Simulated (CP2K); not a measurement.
# A workflow on C2H5BO (SMILES CC1BO1)

We compute energy and forces (GFN2-xTB), then energy and gradient, then energy and gradient, then energy and forces, then energy and gradient, then energy and forces of C2H5BO. 

The results are computed with CP2K 2026.2.

2 further runs of the same task are left out: 1 that didn't finish, 1 set aside as unsound or not needed.

## (1) Starting point

C2H5BO: 9 atoms, total charge 0, spin state singlet. As SMILES, `CC1BO1`. One bond was lengthened or shortened from a relaxed shape.

Bond lengths: C1–C2 1.360 Å, C2–B3 1.516 Å, C2–O4 1.465 Å, B3–O4 1.317 Å, C1–H5 1.088 Å, C1–H6 1.088 Å, C1–H7 1.089 Å, C2–H8 1.087 Å, B3–H9 1.151 Å. Some angles: C1–C2–B3 124.4°, C1–C2–O4 114.9°, B3–C2–O4 52.4°, C2–B3–O4 61.8°, C2–O4–B3 65.8°, C1–C2–H8 113.6°, B3–C2–H8 121.4°, O4–C2–H8 110.7°, C2–C1–H5 109.3°, C2–C1–H6 110.4°.

## (2) Energy and forces at GFN2-xTB (run 1)

Input file job.inp:

```
&GLOBAL
   PROJECT job
   RUN_TYPE ENERGY_FORCE
   PRINT_LEVEL MEDIUM
&END

&FORCE_EVAL
   METHOD QS
   &DFT
      &QS
         METHOD XTB
         EPS_DEFAULT 1.0E-10
         &XTB
            GFN_TYPE TBLITE
            &TBLITE
               METHOD GFN2
            &END
            CHECK_ATOMIC_CHARGES F
         &END
      &END
      &POISSON
         PERIODIC NONE
         POISSON_SOLVER ANALYTIC
      &END
      &SCF
         SCF_GUESS ATOMIC
         EPS_SCF 1.0E-07
         MAX_SCF 150
         ADDED_MOS 8
         &DIAGONALIZATION
            ALGORITHM STANDARD
         &END
         &MIXING
            METHOD DIRECT_P_MIXING
            ALPHA 0.4
         &END
         &SMEAR ON
            METHOD FERMI_DIRAC
            ELECTRONIC_TEMPERATURE [K] 300
         &END
      &END
      &PRINT
         &MOMENTS
            PERIODIC F
            REFERENCE COM
            MAX_MOMENT 1
         &END
         &MO ON
            ENERGIES T
            OCCUPATION_NUMBERS T
            NDIGITS 6
            &EACH
               QS_SCF 0
            &END
            ADD_LAST NUMERIC
         &END
         &HIRSHFELD OFF
         &END
      &END
   &END
   &SUBSYS
      &CELL
         ABC 18.3 18.9 19.8
         PERIODIC NONE
      &END
      &COORD
         C      9.323622    10.019088     8.785264
         C      9.352438     8.902572     9.561956
         B      8.794258     8.824852    10.969696
         O     10.084308     9.046432    10.823426
         H      8.583272     9.890848     7.998414
         H      9.054702    10.888918     9.380224
         H     10.292702    10.201228     8.322664
         H      9.674258     8.011082     9.029476
         H      8.007299     8.713862    11.801586
      &END
   &END
   &PRINT
      &FORCES ON
      &END
   &END
&END
```

Started as:

```sh
OMP_NUM_THREADS=1 cp2k.psmp job.inp > job.out
```

The log of the run:

```text
CP2K| version string:                                       CP2K version 2026.2
[...]
 GLOBAL| Method name                                                        CP2K
[...]
 GLOBAL| Run type                                                   ENERGY_FORCE
[...]
                             - Atoms:                                          9
[...]
                             - Spherical basis functions:                     21
[...]
 Number of electrons:                                                         22
[...]
  *** SCF run converged in    16 steps ***
[...]
  Fermi energy:                                                -0.24295554635734
[...]
 TB_DIPOLE| Moment [Debye]         -1.63477381      -0.04540144      -0.72316397
 TB_DIPOLE| Derivative [a.u.]       0.00000000       0.00000000       0.00000000
[...]
 ENERGY| Total FORCE_EVAL ( QS ) energy [hartree]            -12.106426921582134
 FORCES| Atomic forces [hartree/bohr]
 FORCES|   Atom     x               y               z               |f|
 FORCES|      1 -3.57544386E-03  9.16208148E-02 -6.40312798E-02   1.11835425E-01
 FORCES|      2  3.65861102E-04 -9.68176272E-02  6.37862616E-02   1.15941683E-01
 FORCES|      3 -1.21379360E-04 -3.71419617E-03  3.35368381E-03   5.00571486E-03
 FORCES|      4  2.56548680E-03 -1.83684653E-03  6.94423746E-03   7.62746102E-03
 FORCES|      5 -1.69226163E-03  4.78652372E-03 -5.35777024E-03   7.38107449E-03
 FORCES|      6 -7.82711962E-04  6.80477592E-03 -2.56165896E-03   7.31298229E-03
 FORCES|      7  2.48511120E-03  6.27380921E-03 -5.48718614E-03   8.69745201E-03
 FORCES|      8  8.14177161E-04 -7.30785992E-03  2.82968096E-03   7.87875596E-03
 FORCES|      9 -5.88394435E-05  1.90606198E-04  5.24031337E-04   5.60715298E-04
 FORCES| Sum    -1.81603864E-16 -2.67797937E-17  2.38524478E-18
 FORCES| Total atomic force                                       1.83583251E-16
[...]
```

It took 0.45 s on 1 thread of Arm Neoverse N1, shared host; peak memory 0.14 GiB.

## (3) Energy and gradient at GFN2-xTB (run 2)

Input file molecule.inp:

```
&GLOBAL
 PROJECT molecule
 RUN_TYPE ENERGY_FORCE
 PRINT_LEVEL MEDIUM
&END GLOBAL

&FORCE_EVAL
 METHOD QUICKSTEP
 &DFT
  &QS
   METHOD XTB
   EPS_DEFAULT 1.0E-10
   &XTB
    GFN_TYPE TBLITE
    &TBLITE
     METHOD GFN2
    &END TBLITE
    CHECK_ATOMIC_CHARGES F
   &END XTB
  &END QS
  &POISSON
   PERIODIC NONE
   POISSON_SOLVER ANALYTIC
  &END POISSON
  &SCF
   SCF_GUESS ATOMIC
   EPS_SCF 1.0E-07
   MAX_SCF 150
   ADDED_MOS 8
   &DIAGONALIZATION
    ALGORITHM STANDARD
   &END DIAGONALIZATION
   &MIXING
    METHOD DIRECT_P_MIXING
    ALPHA 0.4
   &END MIXING
   &SMEAR ON
    METHOD FERMI_DIRAC
    ELECTRONIC_TEMPERATURE [K] 300
   &END SMEAR
  &END SCF
  &PRINT
   &MOMENTS
    PERIODIC F
    REFERENCE COM
    MAX_MOMENT 1
   &END MOMENTS
   &MO ON
    ENERGIES T
    OCCUPATION_NUMBERS T
    NDIGITS 6
    &EACH
     QS_SCF 0
    &END EACH
    ADD_LAST NUMERIC
   &END MO
   &HIRSHFELD OFF
   &END HIRSHFELD
  &END PRINT
 &END DFT
 &SUBSYS
  &CELL
   ABC 18.3 18.9 19.8
   PERIODIC NONE
  &END CELL
  &COORD
   C      9.322820    10.050112     8.763683
   C      9.353240     8.871548     9.583537
   B      8.795060     8.793828    10.991277
   O     10.085110     9.015408    10.845007
   H      8.582471     9.921872     7.976833
   H      9.053901    10.919942     9.358643
   H     10.291900    10.232251     8.301083
   H      9.675060     7.980058     9.051057
   H      8.008100     8.682838    11.823167
  &END COORD
 &END SUBSYS
 &PRINT
  &FORCES ON
  &END FORCES
 &END PRINT
&END FORCE_EVAL
```

Started as:

```sh
OMP_NUM_THREADS=1 cp2k.psmp -i molecule.inp -o molecule.out
```

The log of the run:

```text
CP2K| version string:                                       CP2K version 2026.2
[...]
 GLOBAL| Method name                                                        CP2K
[...]
 GLOBAL| Run type                                                   ENERGY_FORCE
[...]
                             - Atoms:                                          9
[...]
                             - Spherical basis functions:                     21
[...]
 Number of electrons:                                                         22
[...]
  *** SCF run converged in    16 steps ***
[...]
  Fermi energy:                                                -0.24363494580633
[...]
 TB_DIPOLE| Moment [Debye]         -1.61545071      -0.07543859      -0.67527016
 TB_DIPOLE| Derivative [a.u.]       0.00000000       0.00000000       0.00000000
[...]
 ENERGY| Total FORCE_EVAL ( QS ) energy [hartree]            -12.119582918207639
 FORCES| Atomic forces [hartree/bohr]
 FORCES|   Atom     x               y               z               |f|
 FORCES|      1 -1.45190693E-03  3.65992541E-02 -2.55573001E-02   4.46630610E-02
 FORCES|      2 -2.63512309E-05 -3.89642243E-02  2.53068679E-02   4.64612638E-02
 FORCES|      3  9.06279667E-05 -1.66264370E-03  1.50455541E-03   2.24416677E-03
 FORCES|      4  1.17729916E-03 -7.87990741E-04  3.30005821E-03   3.59128764E-03
 FORCES|      5 -7.85665409E-04  2.23145459E-03 -2.46449651E-03   3.41619712E-03
 FORCES|      6 -3.59048818E-04  3.09231546E-03 -1.20653615E-03   3.33872138E-03
 FORCES|      7  1.11360803E-03  2.85698091E-03 -2.46399108E-03   3.93366430E-03
 FORCES|      8  3.35770399E-04 -3.40530187E-03  1.29196405E-03   3.65759398E-03
 FORCES|      9 -9.43331718E-05  4.01556438E-05  2.88878226E-04   3.06531976E-04
 FORCES| Sum    -1.65679644E-16 -1.20143153E-17  1.34983170E-17
 FORCES| Total atomic force                                       1.66662212E-16
[...]
```

Run time: 0.45 s. Hardware: 1 thread of Arm Neoverse N1, shared host; peak memory 0.14 GiB.

## (4) Energy and gradient at GFN2-xTB (run 3)

Input file calc.inp:

```
&GLOBAL
 PROJECT calc
 RUN_TYPE ENERGY_FORCE
 PRINT_LEVEL MEDIUM
&END

&FORCE_EVAL
 METHOD QUICKSTEP
 &DFT
  &QS
   METHOD XTB
   EPS_DEFAULT 1.0E-10
   &XTB
    GFN_TYPE TBLITE
    &TBLITE
     METHOD GFN2
    &END
    CHECK_ATOMIC_CHARGES F
   &END
  &END
  &POISSON
   PERIODIC NONE
   POISSON_SOLVER ANALYTIC
  &END
  &SCF
   SCF_GUESS ATOMIC
   EPS_SCF 1.0E-07
   MAX_SCF 150
   ADDED_MOS 8
   &DIAGONALIZATION
    ALGORITHM STANDARD
   &END
   &MIXING
    METHOD DIRECT_P_MIXING
    ALPHA 0.4
   &END
   &SMEAR ON
    METHOD FERMI_DIRAC
    ELECTRONIC_TEMPERATURE [K] 300
   &END
  &END
  &PRINT
   &MOMENTS
    PERIODIC F
    REFERENCE COM
    MAX_MOMENT 1
   &END
   &MO ON
    ENERGIES T
    OCCUPATION_NUMBERS T
    NDIGITS 6
    &EACH
     QS_SCF 0
    &END
    ADD_LAST NUMERIC
   &END
   &HIRSHFELD OFF
   &END
  &END
 &END
 &SUBSYS
  &CELL
   ABC 18.3 19 19.9
   PERIODIC NONE
  &END
  &COORD
   C      9.322020    10.131134     8.792102
   C      9.354040     8.890526     9.655118
   B      8.795860     8.812806    11.062858
   O     10.085910     9.034386    10.916588
   H      8.581670    10.002894     8.005252
   H      9.053100    11.000964     9.387062
   H     10.291100    10.313274     8.329501
   H      9.675860     7.999036     9.122638
   H      8.008900     8.701816    11.894748
  &END
 &END
 &PRINT
  &FORCES ON
  &END
 &END
&END
```

Started as:

```sh
OMP_NUM_THREADS=1 cp2k.psmp calc.inp > calc.out
```

The log of the run:

```text
CP2K| version string:                                       CP2K version 2026.2
[...]
 GLOBAL| Method name                                                        CP2K
[...]
 GLOBAL| Run type                                                   ENERGY_FORCE
[...]
                             - Atoms:                                          9
[...]
                             - Spherical basis functions:                     21
[...]
 Number of electrons:                                                         22
[...]
  *** SCF run converged in    18 steps ***
[...]
  Fermi energy:                                                -0.24437461569748
[...]
 TB_DIPOLE| Moment [Debye]         -1.60109203      -0.10575896      -0.63333104
 TB_DIPOLE| Derivative [a.u.]       0.00000000       0.00000000       0.00000000
[...]
 ENERGY| Total FORCE_EVAL ( QS ) energy [hartree]            -12.123264038914289
 FORCES| Atomic forces [hartree/bohr]
 FORCES|   Atom     x               y               z               |f|
 FORCES|      1  3.43134902E-07 -4.58795810E-05  6.27278290E-05   7.77163704E-05
 FORCES|      2 -2.36197560E-04  5.43987830E-05 -8.88869690E-05   2.58165467E-04
 FORCES|      3  5.81568636E-05  1.01077404E-04 -1.47049342E-04   1.87676241E-04
 FORCES|      4  2.55148214E-04  5.40869675E-05  2.23657626E-04   3.43582224E-04
 FORCES|      5 -1.27278676E-04 -1.17043132E-05 -1.08998009E-04   1.67980411E-04
 FORCES|      6 -4.44036833E-05  6.40331336E-05  5.82868500E-05   9.73102573E-05
 FORCES|      7  1.76729883E-04  1.16960016E-05 -2.41147573E-05   1.78750579E-04
 FORCES|      8  3.72323613E-05 -1.52073343E-04 -9.11487607E-05   1.81164696E-04
 FORCES|      9 -1.19730537E-04 -7.56350524E-05  1.15525533E-04   1.82762719E-04
 FORCES| Sum    -1.86455669E-16 -4.68239813E-17 -1.73472348E-17
 FORCES| Total atomic force                                       1.93026237E-16
[...]
```

Wall time 0.46 s (1 thread of Arm Neoverse N1, shared host); peak memory 0.14 GiB.

[end of part 1 of 2]
